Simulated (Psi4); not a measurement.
# UTPSS/6-31G(d) (spherical functions) run of CH3Cl2Si (SMILES [CH2][SiH](Cl)Cl)

Aim: the vertical doublet–quartet gap of CH3Cl2Si at UTPSS/6-31G* (spherical functions), from 2 runs. 

The calculation is run with Psi4 1.11.

3 further runs of the same task are left out: 3 that didn't finish.

## (1) Starting point

The species is CH3Cl2Si (7 atoms), meant as a doublet with charge 0. As SMILES, `[CH2][SiH](Cl)Cl`. The shape is that of a PBE0-D4/def2-TZVP optimisation. This is one conformer, not always the lowest.

Bond lengths: C1–Si2 1.823 Å, Si2–Cl3 2.049 Å, Si2–Cl4 2.049 Å, C1–H5 1.085 Å, C1–H6 1.085 Å, Si2–H7 1.475 Å. Angles: C1–Si2–Cl3 110.0°, C1–Si2–Cl4 110.0°, Cl3–Si2–Cl4 107.9°, C1–Si2–H7 112.5°, Cl3–Si2–H7 108.1°, Cl4–Si2–H7 108.2°, Si2–C1–H5 122.1°, Si2–C1–H6 122.1°, H5–C1–H6 115.8°.

## (2) Energy and gradient at UTPSS/6-31G(d) (spherical functions)

Contents of job.json:

```json
{
 "schema_name": "qcschema_input",
 "schema_version": 1,
 "molecule": {
  "schema_name": "qcschema_molecule",
  "schema_version": 2,
  "symbols": ["C", "Si", "Cl", "Cl", "H", "H", "H"],
  "geometry": [-1.30901329, 1.68676954, 0.37322091, 0.88117929, -0.9439182, -0.00736993, 3.0118455, -0.44484153, -3.20176297, -1.0847028, -4.2566081, -0.39533071, -2.73575651, 2.13009929, -1.0308456, -1.26384883, 2.91131207, 2.01728264, 2.61632582, -1.21131445, 2.15806723],
  "molecular_charge": 0,
  "molecular_multiplicity": 2,
  "fix_symmetry": "c1"
 },
 "driver": "gradient",
 "model": {
  "method": "tpss",
  "basis": "6-31G*"
 },
 "keywords": {
  "reference": "uks",
  "puream": true,
  "e_convergence": 1e-09,
  "d_convergence": 1e-08,
  "scf_type": "pk",
  "dft_radial_points": 99,
  "dft_spherical_points": 590,
  "maxiter": 100
 }
}
```

The run is started by

```console
$ psi4 --qcschema job.json -n 1 --memory 2200MB
```

stdout:

```text
[...]
  Running in c1 symmetry.
[...]
  Nuclear repulsion =  261.789143725078929
[...]
  Multiplicity = 2
[...]
  Nalpha       = 29
  Nbeta        = 28
[...]
    Number of basis functions: 74
[...]
   @UKS iter   1: -1249.64428854729067   -3.19471e-02   7.95874e-03 DIIS/ADIIS
[...]
   @UKS iter  14: -1249.85903639148250   -1.36424e-12   5.32588e-09 DIIS
[...]
   @S^2 Observed:                7.541558072E-01
[...]
    Orbital Energies [Eh]
    ---------------------
    Alpha Occupied:
       1A   -100.986715     2A   -100.986665     3A    -65.749979
       4A    -10.032778     5A     -9.242304     6A     -9.242240
       7A     -7.020358     8A     -7.020309     9A     -7.013473
      10A     -7.013423    11A     -7.013131    12A     -7.013076
      13A     -5.180667    14A     -3.557833    15A     -3.555765
      16A     -3.552558    17A     -0.793066    18A     -0.767201
      19A     -0.663534    20A     -0.493237    21A     -0.419293
      22A     -0.381923    23A     -0.372204    24A     -0.365850
      25A     -0.308649    26A     -0.303176    27A     -0.291815
      28A     -0.288807    29A     -0.233475
    Alpha Virtual:
[...]
  @UKS Final Energy: -1249.85903639148250
   => Energetics <=
    Nuclear Repulsion Energy =            261.7891437250789295
    One-Electron Energy =               -2246.5953453269976308
    Two-Electron Energy =                 819.0747013146601603
    DFT Exchange-Correlation Energy =     -84.1275361042240633
    Empirical Dispersion Energy =           0.0000000000000000
    VV10 Nonlocal Energy =                  0.0000000000000000
    Total Energy =                      -1249.8590363914825048
[...]
 Multipole Moments:
 ------------------------------------------------------------------------------------
     Multipole            Electronic (a.u.)      Nuclear  (a.u.)        Total (a.u.)
 ------------------------------------------------------------------------------------
 L = 1.  Multiply by 2.5417464519 to convert [e a0] to [Debye]
 Dipole X            :          1.6765249           -1.9619314           -0.2854066
 Dipole Y            :         -4.2591599            4.9504236            0.6912637
 Dipole Z            :         -3.3378627            3.8587550            0.5208923
 Magnitude           :                                                    0.9113897
[...]
  -Total Gradient:
     Atom            X                  Y                   Z
    ------   -----------------  -----------------  -----------------
       1        0.001226989022    -0.001601989055    -0.000463100574
       2       -0.003605549711    -0.001328209656    -0.007090648298
       3       -0.006233532794    -0.001620452889     0.008212097818
       4        0.005206315695     0.008998269347     0.000363349169
       5        0.003138131047    -0.001495122437     0.002430410621
       6        0.000337731223    -0.002879404289    -0.003257341164
       7       -0.000072657780    -0.000058777385    -0.000177368234
[...]
```

The result, in JSON:

```text
{
 "driver": "gradient",
 "model": {
  "method": "tpss",
  "basis": "6-31G*"
 },
 "success": true,
 "return_result": [0.0012269890224720428, -0.0016019890554428567, -0.0004631005740059809, -0.003605549711363537, -0.0013282096557312856, -0.007090648298475097, -0.006233532793673377, -0.0016204528893210696, 0.008212097818480951, 0.0052063156950290235, 0.00899826934744899, 0.00036334916864454864, 0.003138131047215137, -0.0014951224374083055, 0.0024304106210336907, 0.00033773122306415826, -0.0028794042894190186, -0.003257341163767441, -7.265778017438718e-05, -5.877738475917535e-05, -0.00017736823431788173],
 "properties": {
  "calcinfo_nbasis": 74,
  "calcinfo_nmo": 74,
  "calcinfo_nalpha": 29,
  "calcinfo_nbeta": 28,
  "calcinfo_natom": 7,
  "nuclear_repulsion_energy": 261.78914372507893,
  "return_energy": -1249.8590363914825,
  "return_gradient": [0.0012269890224720428, -0.0016019890554428567, -0.0004631005740059809, -0.003605549711363537, -0.0013282096557312856, -0.007090648298475097, -0.006233532793673377, -0.0016204528893210696, 0.008212097818480951, 0.0052063156950290235, 0.00899826934744899, 0.00036334916864454864, 0.003138131047215137, -0.0014951224374083055, 0.0024304106210336907, 0.00033773122306415826, -0.0028794042894190186, -0.003257341163767441, -7.265778017438718e-05, -5.877738475917535e-05, -0.00017736823431788173],
  "scf_one_electron_energy": -2246.5953453269976,
  "scf_two_electron_energy": 819.0747013146602,
  "scf_xc_energy": -84.12753610422406,
  "scf_dipole_moment": [-0.28540656192026725, 0.691263736343708, 0.5208922749527831],
  "scf_total_energy": -1249.8590363914825,
  "scf_total_gradient": [0.0012269890224720428, -0.0016019890554428567, -0.0004631005740059809, -0.003605549711363537, -0.0013282096557312856, -0.007090648298475097, -0.006233532793673377, -0.0016204528893210696, 0.008212097818480951, 0.0052063156950290235, 0.00899826934744899, 0.00036334916864454864, 0.003138131047215137, -0.0014951224374083055, 0.0024304106210336907, 0.00033773122306415826, -0.0028794042894190186, -0.003257341163767441, -7.265778017438718e-05, -5.877738475917535e-05, -0.00017736823431788173],
  "scf_iterations": 14
 }
}
```

Wall time 2.1 min (1 thread of Intel Xeon Platinum 8259CL at 2.50GHz (Skylake/Cascade Lake), shared host); peak memory 1.1 GiB.

## (3) The quartet: the energy at UTPSS/6-31G(d) (spherical functions)

Contents of input.in:

```
memory 2200 MB

molecule {
  0 4
  C     -0.692700     0.892600     0.197500
  Si     0.466300    -0.499500    -0.003900
  Cl     1.593800    -0.235400    -1.694300
  Cl    -0.574000    -2.252500    -0.209200
  H     -1.447700     1.127200    -0.545500
  H     -0.668800     1.540600     1.067500
  H      1.384500    -0.641000     1.142000
  symmetry c1
  no_reorient
  no_com
}

set globals {
  reference uks
  puream true
  e_convergence 1e-09
  d_convergence 1e-08
  scf_type pk
  dft_radial_points 99
  dft_spherical_points 590
  maxiter 100
}

result, w = energy('tpss/6-31G*', return_wfn=True)
oeprop(w, 'DIPOLE', 'WIBERG_LOWDIN_INDICES', 'LOWDIN_CHARGES')
print_variables()
```

The run is started by

```console
$ psi4 -i input.in -o input.out -n 1
```

input.out:

```text
[...]
  Running in c1 symmetry.
[...]
  Nuclear repulsion =  261.789143782980091
[...]
  Multiplicity = 4
[...]
  Nalpha       = 30
  Nbeta        = 27
[...]
    Number of basis functions: 74
[...]
   @UKS iter   1: -1249.32642208951415    2.85919e-01   8.53700e-03 DIIS/ADIIS
[...]
   @UKS iter  22: -1249.59238675134361   -6.82121e-13   2.12924e-09 DIIS
[...]
   @S^2 Observed:                3.755020848E+00
[...]
    Orbital Energies [Eh]
    ---------------------
    Alpha Occupied:
       1A   -101.001036     2A   -101.000923     3A    -65.696936
       4A    -10.053700     5A     -9.255950     6A     -9.255900
       7A     -7.033533     8A     -7.033470     9A     -7.031245
      10A     -7.031142    11A     -7.025231    12A     -7.025188
      13A     -5.137807    14A     -3.515968    15A     -3.511356
      16A     -3.509916    17A     -0.804214    18A     -0.782020
      19A     -0.675240    20A     -0.502916    21A     -0.428169
      22A     -0.386208    23A     -0.385903    24A     -0.377593
      25A     -0.330659    26A     -0.320406    27A     -0.316880
      28A     -0.301098    29A     -0.245299    30A     -0.024278
    Alpha Virtual:
[...]
  @UKS Final Energy: -1249.59238675134361
   => Energetics <=
    Nuclear Repulsion Energy =            261.7891437829800907
    One-Electron Energy =               -2246.4034574639990751
    Two-Electron Energy =                 819.1137859788624382
    DFT Exchange-Correlation Energy =     -84.0918590491870930
    Empirical Dispersion Energy =           0.0000000000000000
    VV10 Nonlocal Energy =                  0.0000000000000000
    Total Energy =                      -1249.5923867513436107
[...]
 Multipole Moments:
 ------------------------------------------------------------------------------------
     Multipole            Electronic (a.u.)      Nuclear  (a.u.)        Total (a.u.)
 ------------------------------------------------------------------------------------
 L = 1.  Multiply by 2.5417464519 to convert [e a0] to [Debye]
 Dipole X            :        -36.1902071           35.8605768           -0.3296303
 Dipole Y            :         79.8683470          -79.1887843            0.6795627
 Dipole Z            :         56.3155388          -55.8699419            0.4455969
 Magnitude           :                                                    0.8769368
[...]
```

Run time: 2.8 min. Hardware: 1 thread of Intel Xeon Platinum 8259CL at 2.50GHz (Skylake/Cascade Lake), shared host; peak memory 1.1 GiB.

## (4) Summary of results

At UTPSS/6-31G* (spherical functions):

| quantity | value |
| --- | --- |
| doublet: total energy | -1249.85904 Eh |
| doublet: dipole moment | 2.32 D |
| doublet: HOMO energy (highest over α and β) | -6.35 eV |
| doublet: LUMO energy (lowest over α and β) | -3.76 eV |
| doublet: ⟨S²⟩ | 0.754 |
| doublet: largest force on an atom | 0.537 eV/Å |
| quartet: total energy | -1249.59239 Eh |
| quartet: dipole moment | 2.23 D |
| quartet: HOMO energy (highest over α and β) | -0.66 eV |
| quartet: ⟨S²⟩ | 3.755 |
| vertical energy of the quartet above the doublet | 7.256 eV |

What this shows: At this shape the quartet lies 7.26 eV (167 kcal/mol) above the doublet. The largest force (doublet) is 0.54 eV/Å: the shape isn't a stationary point for this species at this level.
